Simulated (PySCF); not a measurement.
# Solver options tried on KBe

Aim: find out which solver settings change the answer for KBe.

Computed with PySCF 2.14.0. Level: method and basis as typed in the scripts.

2 further runs of the same task are left out: 2 that didn't finish.

### 1 The system as given

KBe: 2 atoms, charge 0, spin multiplicity 2.

Bond lengths: K1–Be2 2.905 Å.

### 2 The run that the others are compared with

input.py

```python
from pyscf import gto, scf, mp

mol = gto.M(
    atom='K 0 0 0; Be 0 0 2.905',
    basis='crenbl',
    ecp={'K': 'crenbl', 'Be': 'crenbl'},
    charge=0,
    spin=1,
    symmetry=True,
    verbose=3,
)
mf = scf.UHF(mol)
mf.kernel()
mp.MP2(mf).kernel()
mf.dip_moment()
print('orbital energies (hartree):', [e[max(0, n-3):n+3].round(4) for e, n in zip(mf.mo_energy, mol.nelec)])
```

On the command line:

```console
$ OMP_NUM_THREADS=1 python input.py
```

Its log is not repeated here.

It gives: E(SCF) = -28.864384 Eh, E(MP2) − E(SCF) = -0.05762 Eh, ⟨S²⟩ = 0.907, μ = 1.03 D (of the SCF density).

The bond length is a typed value, not an optimised one.

### 3 Initial guess 1e

Variant 1 changes initial guess: minao → 1e.

Changes to input.py since step 2:

```diff
@@ -12,2 +12,3 @@
 mf = scf.UHF(mol)
+mf.init_guess = '1e'
 mf.kernel()
```

On the command line:

```console
$ OMP_NUM_THREADS=1 python input.py
```

The log of the run:

```text
converged SCF energy = -28.86438433055  <S^2> = 0.90732183  2S+1 = 2.1515779
E(UMP2) = -28.9220090709139  E_corr = -0.0576247403639652
E(SCS-UMP2) = -28.9256154593789  E_corr = -0.0612311288289356
Dipole moment(X, Y, Z, Debye):  0.00000,  0.00000, -1.03328
orbital energies (hartree): [array([-0.9479, -0.327 , -0.1448,  0.0343,  0.0469,  0.0469]), array([-0.9462, -0.9462, -0.3205,  0.0217,  0.0556,  0.0556])]
```

Run time: 0.95 s. Hardware: 1 thread of Arm Neoverse V1, shared host; peak memory 0.14 GiB.

Outcome: E(SCF) = -28.864384 Eh (no change), E(MP2) − E(SCF) = -0.05762 Eh, ⟨S²⟩ = 0.907, μ = 1.03 D (of the SCF density).

### 4 Point-group symmetry off

Variant 2 changes point-group symmetry: on → off.

Changes to input.py since step 2:

```diff
@@ -8,3 +8,2 @@
     spin=1,
-    symmetry=True,
     verbose=3,
```

On the command line:

```console
$ OMP_NUM_THREADS=1 python input.py
```

The log of the run:

```text
converged SCF energy = -28.8643843305935  <S^2> = 0.90734199  2S+1 = 2.1515966
E(UMP2) = -28.9220084579345  E_corr = -0.057624127341013
E(SCS-UMP2) = -28.9256147357437  E_corr = -0.0612304051502213
Dipole moment(X, Y, Z, Debye):  0.00000,  0.00000, -1.03332
orbital energies (hartree): [array([-0.9479, -0.327 , -0.1448,  0.0343,  0.0469,  0.0469]), array([-0.9462, -0.9462, -0.3205,  0.0217,  0.0556,  0.0556])]
```

It took 0.93 s on 1 thread of Arm Neoverse V1, shared host.

This run: E(SCF) = -28.864384 Eh (no change), E(MP2) − E(SCF) = -0.05762 Eh, ⟨S²⟩ = 0.907, μ = 1.03 D (of the SCF density).

### 5 Cycle limit 200

Variant 3 changes cycle limit: 50 → 200.

Changes to input.py since step 2:

```diff
@@ -12,2 +12,3 @@
 mf = scf.UHF(mol)
+mf.max_cycle = 200
 mf.kernel()
```

On the command line:

```console
$ OMP_NUM_THREADS=1 python input.py
```

The log of the run:

```text
converged SCF energy = -28.8643843305935  <S^2> = 0.90734199  2S+1 = 2.1515966
E(UMP2) = -28.9220084579345  E_corr = -0.0576241273410125
E(SCS-UMP2) = -28.9256147357437  E_corr = -0.0612304051502207
Dipole moment(X, Y, Z, Debye):  0.00000,  0.00000, -1.03332
orbital energies (hartree): [array([-0.9479, -0.327 , -0.1448,  0.0343,  0.0469,  0.0469]), array([-0.9462, -0.9462, -0.3205,  0.0217,  0.0556,  0.0556])]
```

Wall time 0.96 s (1 thread of Arm Neoverse V1, shared host).

Outcome: E(SCF) = -28.864384 Eh (no change), E(MP2) − E(SCF) = -0.05762 Eh, ⟨S²⟩ = 0.907, μ = 1.03 D (of the SCF density).

### 6 Smearing width 0.001 hartree

Variant 4 changes smearing width: none → 0.001 hartree; step after the SCF: mp2 → none.

Changes to input.py since step 2:

```diff
@@ -1,2 +1,2 @@
-from pyscf import gto, scf, mp
+from pyscf import gto, scf
 
@@ -12,4 +12,4 @@
 mf = scf.UHF(mol)
+mf = scf.addons.smearing_(mf, sigma=0.001, method='fermi')
 mf.kernel()
-mp.MP2(mf).kernel()
 mf.dip_moment()
```

On the command line:

```console
$ OMP_NUM_THREADS=1 python input.py
```

The log of the run:

```text
converged SCF energy = -28.8185538342057  <S^2> = -7.1054274e-15  2S+1 = 1
Dipole moment(X, Y, Z, Debye):  0.00000,  0.00000,  0.82045
orbital energies (hartree): [array([-0.9651, -0.3335, -0.0575,  0.0362,  0.0366,  0.0366]), array([-0.9651, -0.9651, -0.3335, -0.0575,  0.0362,  0.0366])]
```

Run time: 0.78 s. Hardware: 1 thread of Arm Neoverse V1, shared host.

Outcome: E(SCF) = -28.818554 Eh, ⟨S²⟩ = 0.000, μ = 0.82 D (reversed against the base).

Smearing with one chemical potential does not keep the typed spin. The energy is that at the smeared occupations, without the entropy term. Smearing with one chemical potential need not keep the typed spin, and ⟨S²⟩ has no meaning at fractional occupations. Both spins end with the same levels: the smearing has lost the typed open shell.

### 7 Damping 0.95

Variant 5 changes damping: none → 0.95.

Changes to input.py since step 2:

```diff
@@ -12,2 +12,4 @@
 mf = scf.UHF(mol)
+mf.damp = 0.95
+mf.diis_start_cycle = 8
 mf.kernel()
```

On the command line:

```console
$ OMP_NUM_THREADS=1 python input.py
```

The log of the run:

```text
converged SCF energy = -28.8643843305944  <S^2> = 0.90734047  2S+1 = 2.1515952
E(UMP2) = -28.9220085108744  E_corr = -0.0576241802799831
E(SCS-UMP2) = -28.9256147958076  E_corr = -0.0612304652131131
Dipole moment(X, Y, Z, Debye):  0.00000,  0.00000, -1.03334
orbital energies (hartree): [array([-0.9479, -0.327 , -0.1448,  0.0343,  0.0469,  0.0469]), array([-0.9462, -0.9462, -0.3205,  0.0217,  0.0556,  0.0556])]
```

It took 0.96 s on 1 thread of Arm Neoverse V1, shared host.

Outcome: E(SCF) = -28.864384 Eh (no change), E(MP2) − E(SCF) = -0.05762 Eh, ⟨S²⟩ = 0.907, μ = 1.03 D (of the SCF density).

The script also starts DIIS later, which adds to the count of cycles.

### 8 Side by side

| run | E(SCF) (hartree) | from base (eV) | SCF dipole (D) | after the SCF |
| --- | --- | --- | --- | --- |
| base | -28.864384 | 0 | 1.03 | MP2 correlation -1.568 eV |
| initial guess 1e | -28.864384 | 0.0000 | 1.03 | MP2 correlation -1.568 eV |
| point-group symmetry off | -28.864384 | 0.0000 | 1.03 | MP2 correlation -1.568 eV |
| cycle limit 200 | -28.864384 | 0.0000 | 1.03 | MP2 correlation -1.568 eV |
| smearing width 0.001 hartree | -28.818554 | not comparable | 0.82 | n/a |
| damping 0.95 | -28.864384 | 0.0000 | 1.03 | MP2 correlation -1.568 eV |

Wall time on 1 thread of Arm Neoverse V1, shared host, start-up included: base 0.95 s; initial guess 1e 0.95 s; point-group symmetry off 0.93 s; cycle limit 200 0.96 s; smearing width 0.001 hartree 0.78 s; damping 0.95 0.96 s.

**Reading.** The SCF energy stays the same, to the digits that matter, with initial guess 1e or point-group symmetry off or cycle limit 200 or damping 0.95.
